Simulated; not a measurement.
This script makes vertical energies of changing the electron count of CH2AlClS, SMILES [Cl][Al]1[CH2][S]1 with the program's Python interface.

Script `ip_ch2alcls.py`:
```python
import logging
import sys

import dft

logging.basicConfig(stream=sys.stdout, format="[%(levelname)s] %(message)s")
log = logging.getLogger("run")
log.setLevel(logging.INFO)


def energy_of(molecule, charge=0, unpaired=0):
    calc = (
        molecule.calculation()
        .basis(gaussian="def2-SVPD")
        .functional("hf")
    )
    if charge:
        calc = calc.charge(charge)
    if unpaired:
        calc = calc.spin("collinear", total=unpaired)
    return calc.run().report["free_energy_ev"]


def main() -> None:
    mol = (
        dft.Crystal.molecule()
        .atom("Cl", (-1.3375, -2.6434, 0.9947))
        .atom("Al", (-0.3497, -1.0474, -0.197))
        .atom("C", (0.4568, 0.6941, 0.0015))
        .atom("S", (-0.418, 0.8801, -1.4994))
        .atom("H", (1.5831, 0.7239, -0.1967))
        .atom("H", (0.1075, 1.3286, 0.8508))
    )

    parent = energy_of(mol, 0, 0)
    cation = energy_of(mol, 1, 1)
    log.info(f"E(N)   = {parent:.5f} eV")
    log.info(f"E(N-1) = {cation:.5f} eV  (1 unpaired)")
    log.info(f"vertical ionisation energy {cation - parent:.3f} eV")
    anion = energy_of(mol, -1, 1)
    log.info(f"E(N+1) = {anion:.5f} eV  (1 unpaired)")
    log.info(f"vertical electron affinity {parent - anion:.3f} eV" + ("" if anion < parent else " (unbound in this basis)"))
    log.info(f"fundamental gap IP - EA = {cation + anion - 2 * parent:.3f} eV")


if __name__ == "__main__":
    main()
```

What does it cost to change the electron count at this fixed geometry?

At this unrelaxed geometry removing an electron costs 7.62 eV and adding one releases 1.36 eV.

The run itself:

```console
$ python ip_ch2alcls.py
[INFO] E(N)   = -30956.89746 eV
[INFO] E(N-1) = -30949.27333 eV  (1 unpaired)
[INFO] vertical ionisation energy 7.624 eV
[INFO] E(N+1) = -30958.25929 eV  (1 unpaired)
[INFO] vertical electron affinity 1.362 eV
[INFO] fundamental gap IP - EA = 6.262 eV
```

Caveats:
- Total energies depend on the basis set; only differences at equal settings carry meaning.
- The geometry is a force-field or estimated start, not a minimum of this method, and the basis set is short of its limit. All parts are taken at fixed geometry, without zero-point energy. At an unrelaxed start these energies can be a whole eV from those at the minimum, and a small affinity can change sign.
- Hartree-Fock leaves correlation out, so bond, atomisation and ionisation energies come out well too low.
- It ran for 23 s on 1 thread of Arm Neoverse V1 (shared host), peak memory 0.43 GiB.
